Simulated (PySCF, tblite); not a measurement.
# C₃H₁₅GeNSi₂: geometry, infrared bands and NMR shifts

What infrared bands and NMR shifts should C₃H₁₅GeNSi₂ (`C[C@H]([SiH3])N([SiH3])[CH2][GeH3]`) show?

Programs: tblite 0.8.0 and PySCF 2.14.0, with density-fitted response routines of our own. Each step states its level of theory. These are calculated values for one molecule in the gas phase, unless marked as measured. Atoms count from 0, in the outputs and in this text.

**1. The starting structure**

22 atoms, charge 0, multiplicity 1; geometry from: force field or distance geometry start.

Bonds of the start (Å): C0–C1 1.48, C1–Si2 1.89, C1–N3 1.40, N3–Si4 1.79, N3–C5 1.39, C5–Ge6 1.94, C0–H7 1.13, C0–H8 1.08, C0–H9 1.12, C1–H10 1.14, Si2–H11 1.47, Si2–H12 1.46, Si2–H13 1.46, Si4–H14 1.48, Si4–H15 1.45, Si4–H16 1.48, C5–H17 1.10, C5–H18 1.12, Ge6–H19 1.57, Ge6–H20 1.56, Ge6–H21 1.54.

**2. Geometry optimisation with GFN2-xTB**

What the job is given:

```
{"job": {"kind": "relax", "xc": "GFN2-xTB", "basis": "xTB"}, "charge": 0, "multiplicity": 1}
C      0.733900     0.372900     1.409300
C      1.007500    -0.191700     0.064900
Si     2.352000     0.765600    -0.850700
N     -0.055700    -0.590100    -0.758700
Si    -0.650600    -2.177100    -0.179500
C     -1.030500     0.300400    -1.194400
Ge    -2.082800     1.183500     0.178300
H     -0.026500    -0.296300     1.906500
H      0.392400     1.396400     1.481400
H      1.662800     0.226400     2.025300
H      1.572700    -1.155000     0.306400
H      3.602200     0.496100    -0.125100
H      2.500300     0.108000    -2.149900
H      2.029700     2.180600    -0.966700
H     -0.997800    -2.004400     1.251900
H     -1.755800    -2.700400    -0.960400
H      0.522900    -3.074300    -0.190700
H     -0.703500     1.069000    -1.913700
H     -1.786600    -0.292900    -1.772400
H     -3.525500     1.490900    -0.346900
H     -1.478200     2.571300     0.534200
H     -2.293300     0.340300     1.448400
```

The run is started by

```console
$ OMP_NUM_THREADS=1 python probes_run.py task.json out
```

This one command runs all jobs of the session in turn.

The program printed:

```text
step      E/eV     max force
  0    -608.38460    3.345
  1    -608.70511    0.950
  2    -608.76495    0.495
  3    -608.81142    0.488
  4    -608.85380    0.653
  5    -608.89369    0.757
  6    -608.94388    0.501
  7    -608.98211    0.403
  8    -609.01234    0.391
  9    -609.04006    0.560
 10    -609.06594    0.486
 11    -609.08634    0.332
 12    -609.10208    0.299
 13    -609.11681    0.291
 14    -609.13196    0.398
 15    -609.14556    0.330
 16    -609.15508    0.195
 17    -609.16144    0.190
 18    -609.16769    0.175
 19    -609.17421    0.189
 20    -609.17992    0.148
 21    -609.18524    0.193
 22    -609.19089    0.181
 23    -609.19627    0.150
 24    -609.20032    0.144
 25    -609.20296    0.137
 26    -609.20512    0.122
 27    -609.20733    0.115
 28    -609.20936    0.134
 29    -609.21096    0.111
 30    -609.21228    0.081
 31    -609.21355    0.095
 32    -609.21473    0.105
 33    -609.21568    0.080
 34    -609.21641    0.061
 35    -609.21701    0.048
 36    -609.21752    0.060
 37    -609.21794    0.057
 38    -609.21836    0.057
 39    -609.21889    0.066
 40    -609.21954    0.068
 41    -609.22020    0.066
 42    -609.22071    0.065
 43    -609.22111    0.050
 44    -609.22148    0.052
 45    -609.22187    0.053
 46    -609.22223    0.040
 47    -609.22254    0.037
 48    -609.22282    0.037
 49    -609.22311    0.041
 50    -609.22341    0.038
 51    -609.22369    0.035
 52    -609.22392    0.029
 53    -609.22410    0.030
 54    -609.22426    0.028
 55    -609.22440    0.025
 56    -609.22454    0.025
 57    -609.22467    0.028
 58    -609.22481    0.028
 59    -609.22496    0.026
 60    -609.22510    0.030
 61    -609.22526    0.025
 62    -609.22543    0.026
 63    -609.22562    0.032
 64    -609.22581    0.034
 65    -609.22599    0.030
 66    -609.22619    0.034
 67    -609.22643    0.040
 68    -609.22670    0.036
 69    -609.22694    0.033
 70    -609.22714    0.029
 71    -609.22732    0.029
 72    -609.22752    0.032
 73    -609.22771    0.031
 74    -609.22786    0.030
 75    -609.22797    0.030
 76    -609.22808    0.023
 77    -609.22820    0.026
 78    -609.22831    0.023
 79    -609.22839    0.020
 80    -609.22845    0.022
 81    -609.22852    0.023
 82    -609.22861    0.027
 83    -609.22871    0.025
 84    -609.22879    0.022
 85    -609.22888    0.020
 86    -609.22898    0.024
 87    -609.22911    0.025
 88    -609.22927    0.024
 89    -609.22941    0.028
 90    -609.22953    0.028
 91    -609.22963    0.024
 92    -609.22973    0.024
 93    -609.22984    0.027
 94    -609.22994    0.021
 95    -609.23001    0.021
 96    -609.23007    0.022
 97    -609.23013    0.021
 98    -609.23020    0.020
 99    -609.23025    0.012
100    -609.23027    0.011
101    -609.23030    0.012
102    -609.23033    0.019
103    -609.23038    0.022
104    -609.23044    0.019
105    -609.23047    0.011
106    -609.23050    0.009
```

The steps of the relaxation: (not every step is listed)

| step | energy from step 0 (eV) | largest force (eV/Å) |
| --- | --- | --- |
| 0 | 0.0000 | 3.3452 |
| 1 | -0.3205 | 0.9498 |
| 2 | -0.3804 | 0.4950 |
| 3 | -0.4268 | 0.4876 |
| 4 | -0.4692 | 0.6531 |
| 5 | -0.5091 | 0.7574 |
| 6 | -0.5593 | 0.5007 |
| 7 | -0.5975 | 0.4034 |
| 8 | -0.6277 | 0.3910 |
| 17 | -0.7768 | 0.1899 |
| 26 | -0.8205 | 0.1224 |
| 35 | -0.8324 | 0.0483 |
| 44 | -0.8369 | 0.0517 |
| 53 | -0.8395 | 0.0297 |
| 62 | -0.8408 | 0.0263 |
| 71 | -0.8427 | 0.0295 |
| 80 | -0.8438 | 0.0218 |
| 89 | -0.8448 | 0.0281 |
| 98 | -0.8456 | 0.0198 |
| 101 | -0.8457 | 0.0119 |
| 102 | -0.8457 | 0.0193 |
| 103 | -0.8458 | 0.0222 |
| 104 | -0.8458 | 0.0194 |
| 105 | -0.8459 | 0.0109 |
| 106 | -0.8459 | 0.0095 |

Distances of close pairs at the start and the end, largest changes first:

| bond | before (Å) | after (Å) | change (Å) |
| --- | --- | --- | --- |
| N3–Si4 | 1.791 | 1.719 | -0.072 |
| Ge6–H19 | 1.566 | 1.502 | -0.063 |
| C5–Ge6 | 1.942 | 2.002 | +0.060 |
| Ge6–H20 | 1.555 | 1.503 | -0.052 |
| C1–N3 | 1.403 | 1.451 | +0.049 |
| C1–H10 | 1.143 | 1.097 | -0.046 |
| C0–C1 | 1.484 | 1.529 | +0.045 |
| N3–C5 | 1.390 | 1.435 | +0.045 |

The final coordinates are the input of the step that follows.

**3. Vibrational analysis with GFN2-xTB**

What the job is given:

```
{"job": {"kind": "ir", "xc": "GFN2-xTB", "basis": "xTB"}, "charge": 0, "multiplicity": 1}
C      0.880333     0.347493     1.502043
C      1.139019    -0.314479     0.148570
Si     2.242494     0.790812    -0.964404
N     -0.075507    -0.765472    -0.505335
Si    -0.748076    -2.302125    -0.128698
C     -0.924424     0.246500    -1.066089
Ge    -2.138200     1.271968     0.152420
H      0.270112    -0.300624     2.131413
H      0.365165     1.300556     1.382325
H      1.824132     0.536407     2.009549
H      1.712323    -1.228060     0.347795
H      3.603343     0.709114    -0.430248
H      2.206066     0.297823    -2.340388
H      1.814970     2.193214    -0.911128
H     -1.558451    -2.370291     1.101630
H     -1.602739    -2.638003    -1.268097
H      0.401486    -3.196387    -0.004049
H     -0.316909     0.968309    -1.623509
H     -1.581483    -0.239444    -1.793401
H     -3.423439     1.605516    -0.550292
H     -1.586846     2.590572     0.618574
H     -2.513780     0.515988     1.388900
```

The program printed:

```text
mode    cm-1     km/mol
  1      13.5      0.15
  2      76.0      0.15
  3      92.7      0.18
  4     112.5      0.32
  5     138.4      0.07
  6     157.5      0.08
  7     180.4      0.51
  8     216.3      0.15
  9     242.8      0.04
 10     258.6      1.85
 11     319.4      1.11
 12     355.5     11.12
 13     430.3     33.21
 14     453.8      8.88
 15     455.8     22.59
 16     539.3     54.17
 17     542.8     47.40
 18     572.4     80.76
 19     596.8     39.85
 20     614.2    109.50
 21     696.9     47.77
 22     736.3     46.92
 23     746.2     32.05
 24     770.0    684.73
 25     772.2     81.00
 26     778.5    530.79
 27     799.9     11.16
 28     812.4    198.75
 29     815.0    423.07
 30     835.8    182.31
 31     867.8    110.67
 32     881.5    131.44
 33     986.1      1.69
 34    1006.0     17.93
 35    1082.3      3.72
 36    1097.0     66.24
 37    1179.9     36.98
 38    1240.4     50.59
 39    1262.8     21.73
 40    1280.7     20.93
 41    1349.9     39.47
 42    1396.5      5.48
 43    1445.2      1.50
 44    1490.5      1.72
 45    1491.5      5.02
 46    1925.9    178.33
 47    2014.4    495.03
 48    2046.0    424.89
 49    2148.3    368.19
 50    2231.4    284.29
 51    2252.3    213.35
 52    2262.8    190.42
 53    2269.0    459.70
 54    2279.1    331.36
 55    2891.3     65.64
 56    2901.5     54.28
 57    2921.2     37.20
 58    2992.9     45.03
 59    2999.8     40.21
 60    3023.1     29.02
```

Which atoms move in the most intense modes:

```
cm⁻¹  km/mol                         atoms
 770   684.7  H21 28 %, H19 22 %, H20 20 %
 778   530.8  H11 31 %, H12 29 %, H13 20 %
 815   423.1  H13 30 %, H11 26 %, H14 16 %
2014   495.0            H19 50 %, H20 47 %
2046   424.9            H21 78 %, H19 14 %
2148   368.2                      H14 94 %
2269   459.7                      H16 89 %
2279   331.4                      H12 96 %
```

**4. Shielding tensors: PBE0/pcSseg-1**

The job, as its differences from that of step 3:

```diff
@@ -1,2 +1,2 @@
-{"job": {"kind": "ir", "xc": "GFN2-xTB", "basis": "xTB"}, "charge": 0, "multiplicity": 1}
+{"job": {"kind": "nmr", "xc": "PBE0", "basis": "pcSseg-1"}, "charge": 0, "multiplicity": 1}
 C      0.880333     0.347493     1.502043
```

With the program's defaults for keys left out, this is: GIAO PBE0/pcSseg-1 NMR shielding, non-relativistic, gas phase.

The program printed:

```text
coarse grid: 77984 points
cycle   1  E = -2832.9957372544  dE = -3.011e-01  |g| = 8.918e-01  |ddm| = 4.182e+00
cycle   2  E = -2832.9582820314  dE =  3.746e-02  |g| = 9.303e-01  |ddm| = 1.114e+00
cycle   3  E = -2833.0564206276  dE = -9.814e-02  |g| = 1.622e-01  |ddm| = 8.380e-01
cycle   4  E = -2833.0615604497  dE = -5.140e-03  |g| = 6.443e-02  |ddm| = 2.291e-01
cycle   5  E = -2833.0623424985  dE = -7.820e-04  |g| = 6.641e-03  |ddm| = 7.002e-02
cycle   6  E = -2833.0623498953  dE = -7.397e-06  |g| = 2.017e-03  |ddm| = 7.781e-03
final grid: 162088 points
cycle   7  E = -2833.0624433967  dE =  5.055e-07  |g| = 2.580e-03  |ddm| = 5.137e-03
cycle   8  E = -2833.0624419710  dE =  1.426e-06  |g| = 3.474e-03  |ddm| = 5.876e-03
cycle   9  E = -2833.0624450754  dE = -3.104e-06  |g| = 2.422e-04  |ddm| = 3.522e-03
cycle  10  E = -2833.0624450870  dE = -1.163e-08  |g| = 4.221e-05  |ddm| = 2.665e-04
cycle  11  E = -2833.0624450874  dE = -3.938e-10  |g| = 4.185e-06  |ddm| = 4.968e-05
converged SCF energy = -2833.0624450874

GIAO shielding tensors (ppm)
atom      isotropic    diamagn.    paramagn.     s11        s22        s33       span
  0 C      165.822     250.636     -84.813    152.043    162.619    182.805     30.762
  1 C      138.458     247.339    -108.881    113.343    126.040    175.990     62.647
  2 Si     415.269     880.477    -465.208    370.296    404.556    470.955    100.658
  3 N      234.899     328.733     -93.834    211.847    228.090    264.761     52.914
  4 Si     396.137     882.316    -486.179    331.462    370.230    486.720    155.257
  5 C      149.861     246.032     -96.171    119.933    139.255    190.394     70.461
  6 Ge    1587.897    2756.731   -1168.834   1507.636   1557.880   1698.175    190.539
  7 H       30.337      32.140      -1.803     26.981     28.207     35.823      8.842
  8 H       30.024      32.777      -2.754     25.639     30.452     33.981      8.341
  9 H       30.618      30.774      -0.156     26.092     28.208     37.554     11.462
 10 H       28.576      33.296      -4.720     24.313     28.100     33.316      9.002
 11 H       27.954      29.368      -1.414     24.599     25.643     33.621      9.022
 12 H       27.731      29.537      -1.805     24.186     25.766     33.241      9.055
 13 H       27.678      29.884      -2.206     24.155     27.117     31.762      7.607
 14 H       26.642      30.653      -4.011     22.588     25.122     32.217      9.629
 15 H       27.147      30.905      -3.758     23.833     25.019     32.589      8.756
 16 H       27.161      31.157      -3.996     23.339     25.538     32.605      9.266
 17 H       28.765      31.579      -2.815     23.183     29.384     33.727     10.544
 18 H       28.211      31.496      -3.285     22.166     28.853     33.614     11.448
 19 H       28.190      29.460      -1.270     21.169     22.498     40.903     19.733
 20 H       28.033      29.863      -1.830     21.218     24.100     38.780     17.562
 21 H       28.062      30.413      -2.352     21.455     24.339     38.391     16.936
```

Wall time 1.8 min (1 thread of Arm Neoverse N1, shared host); peak memory 1 GiB.

Shifts follow as δ = σ(reference) − σ, with reference shieldings (ppm) from runs at the same level and on the same kind of geometry: 1H TMS 31.72, 13C TMS 186.9, 29Si TMS 349.2, 15N NH3 267.7, 73Ge GeMe4 1331. The references are single molecules in the gas phase, so shifts against H2O, NH3, PH3, H3PO4 or CFCl3 are not on the usual liquid scales and can be off by tens of ppm. Atoms listed in one row are averaged.

```
        atoms                                environment  σ (ppm)  δ (ppm)
           C1                  sp3 CH bonded to N and Si    138.5     48.5
           C5                 sp3 CH2 bonded to Ge and N    149.9     37.1
           C0                              methyl carbon    165.8     21.1
H14, H15, H16          hydrogen on a silicon bonded to N    26.98     4.73
H11, H12, H13          hydrogen on a silicon bonded to C    27.79     3.93
H19, H20, H21        hydrogen on a germanium bonded to C    28.09     3.62
          H18  hydrogen on an sp3 CH2 bonded to Ge and N    28.21     3.51
          H10   hydrogen on an sp3 CH bonded to N and Si    28.58     3.14
          H17  hydrogen on an sp3 CH2 bonded to Ge and N    28.76     2.95
   H7, H8, H9                hydrogen on a methyl carbon    30.33     1.39
          Si4                   silicon bonded to N, 3 H    396.1    -47.0
          Si2                   silicon bonded to C, 3 H    415.3    -66.1
           N3                 nitrogen bonded to 2 C, Si    234.9     32.8
          Ge6                 germanium bonded to C, 3 H     1588     -257
```

The run also stored atomic charges by several schemes (e):

| atoms | Mulliken | IAO | Hirshfeld | ESP fit |
| --- | --- | --- | --- | --- |
| C0 | -0.24 | -0.42 | -0.13 | -0.56 |
| C1 | -0.32 | -0.25 | -0.06 | 0.26 |
| Si2 | 0.45 | 0.57 | 0.30 | 0.25 |
| N3 | -0.73 | -0.49 | -0.17 | -0.56 |
| Si4 | 0.62 | 0.73 | 0.34 | 0.47 |
| C5 | -0.23 | -0.37 | -0.09 | -0.08 |
| Ge6 | 0.15 | 0.42 | 0.28 | 0.24 |

Mayer bond orders: C0–C1 1.02, C1–Si2 0.88, C1–N3 0.94, N3–Si4 0.96, N3–C5 0.94, C5–Ge6 0.92.

The fields below are evaluated on a grid from the run's orbitals.

Frontier orbitals at PBE0/pcSseg-1, with the share of their density that lies nearest to each atom:

| orbital | energy (eV) | lies on |
| --- | --- | --- |
| HOMO | -6.13 | N3 50 %; Ge6 7 %; C5 6 % |
| LUMO | 0.29 | H14, H15, H16 about 9 % each; Si4 9 %; H10, H18 about 7 % each |

ELF in a plane through or near 5 of the atoms.

Values, 10 rows by 14 columns:
```
0.00 0.00 0.00 0.00 0.00 0.00 0.00 0.00 0.00 0.00 0.00 0.00 0.00 0.00
0.00 0.00 0.00 0.00 0.00 0.00 0.00 0.00 0.02 0.01 0.00 0.00 0.00 0.00
0.00 0.00 0.00 0.00 0.03 0.01 0.00 0.95 1.00 0.72 0.08 0.05 0.00 0.00
0.00 0.00 0.00 0.04 0.67 0.30 0.00 0.38 0.69 0.24 0.60 0.49 0.01 0.00
0.00 0.02 0.96 0.94 0.25 0.23 0.08 0.04 0.38 0.18 0.40 0.08 0.00 0.00
0.00 0.02 1.00 0.99 0.33 0.63 0.17 0.64 0.16 0.02 0.04 0.01 0.00 0.00
0.00 0.00 0.02 0.01 0.17 1.00 0.35 0.55 0.09 0.72 0.13 0.00 0.00 0.00
0.00 0.00 0.00 0.00 0.00 0.03 0.55 0.98 0.11 0.53 0.07 0.00 0.00 0.00
0.00 0.00 0.00 0.00 0.00 0.02 0.99 1.00 0.40 0.02 0.00 0.00 0.00 0.00
0.00 0.00 0.00 0.00 0.00 0.00 0.00 0.01 0.00 0.00 0.00 0.00 0.00 0.00
```
The map spans 12.6 Å across and 11.6 Å up, centred on the molecule. Atoms in the plane (x, y in Å): C1 (-1.1, -0.5), Ge6 (1.9, 1.6), H10 (-1.5, -1.5), H16 (0.1, -3.2), H20 (1.2, 2.8).

log10 of the density (e/Å³) in the same plane.

Values, 10 rows by 14 columns:
```
-4.0 -4.0 -4.0 -4.0 -4.0 -4.0 -4.0 -4.0 -4.0 -4.0 -4.0 -4.0 -4.0 -4.0
-4.0 -4.0 -4.0 -4.0 -4.0 -4.0 -4.0 -3.2 -2.8 -2.9 -3.5 -4.0 -4.0 -4.0
-4.0 -4.0 -4.0 -3.2 -2.7 -2.7 -2.8 -1.4 -0.6 -1.1 -1.9 -2.4 -3.4 -4.0
-4.0 -3.9 -2.9 -2.2 -1.5 -1.6 -2.0 -1.2 -0.2  0.3 -0.7 -1.6 -2.7 -4.0
-4.0 -2.8 -1.5 -0.8 -0.9 -0.8 -1.0 -1.2 -0.5  0.0 -0.9 -1.9 -2.9 -4.0
-4.0 -2.7 -1.3 -0.6 -0.8  0.1  0.2 -0.2 -0.9 -1.5 -2.0 -2.7 -3.7 -4.0
-4.0 -3.7 -2.8 -2.4 -1.6 -0.1 -0.6 -0.4 -0.2 -0.6 -1.8 -3.0 -4.0 -4.0
-4.0 -4.0 -4.0 -3.9 -2.9 -1.9 -1.1 -0.1 -0.2 -0.7 -1.9 -3.1 -4.0 -4.0
-4.0 -4.0 -4.0 -4.0 -4.0 -2.7 -1.5 -0.8 -1.5 -2.2 -3.0 -3.9 -4.0 -4.0
-4.0 -4.0 -4.0 -4.0 -4.0 -4.0 -3.2 -2.9 -3.2 -3.8 -4.0 -4.0 -4.0 -4.0
```
The map spans 12.6 Å across and 11.6 Å up, centred on the molecule. Atoms in the plane (x, y in Å): C1 (-1.1, -0.5), Ge6 (1.9, 1.6), H10 (-1.5, -1.5), H16 (0.1, -3.2), H20 (1.2, 2.8).

On the surface of density 0.002 e/bohr³ the electrostatic potential runs from -0.42 V near N3 to 1.06 V near H18.

**5. Summary of results**

| quantity | value |
| --- | --- |
| strongest single infrared mode (GFN2-xTB) | 770 cm⁻¹, 685 km/mol |
| zero-point energy (GFN2-xTB) | 99.1 kcal/mol |
| 13C shifts against TMS (PBE0/pcSseg-1) | 48.5, 37.1, 21.1 ppm |
| 1H shifts against TMS (PBE0/pcSseg-1, means over atoms taken as alike) | 4.73, 3.93, 3.62, 3.51, 3.14, 2.95, 1.39 ppm |
| 29Si shifts against TMS (PBE0/pcSseg-1) | -47.0, -66.1 ppm |
| 15N shifts against NH3 (PBE0/pcSseg-1) | 32.8 ppm |
| 73Ge shifts against GeMe4 (PBE0/pcSseg-1) | -257 ppm |
| surface potential, least and greatest | -0.42 V and 1.06 V |

What this shows: Over 106 steps the energy fell by 0.846 eV; of the close pairs, N3–Si4 changed most, 1.791 to 1.719 Å. No mode is imaginary among the 60: a minimum at this level. GFN2-xTB is a fitted tight-binding method: band positions and strengths are rough. Its intensities can rank the bands wrongly. The most deshielded carbon is C1 (sp3 CH bonded to N and Si), at 48.5 ppm: pulled downfield by the heteroatom. At PBE0/pcSseg-1: The largest span, 191 ppm, is at Ge6, where the paramagnetic term is -1169 ppm. Spin-orbit coupling is left out, which matters for shieldings and couplings at and beside the heavy atoms.
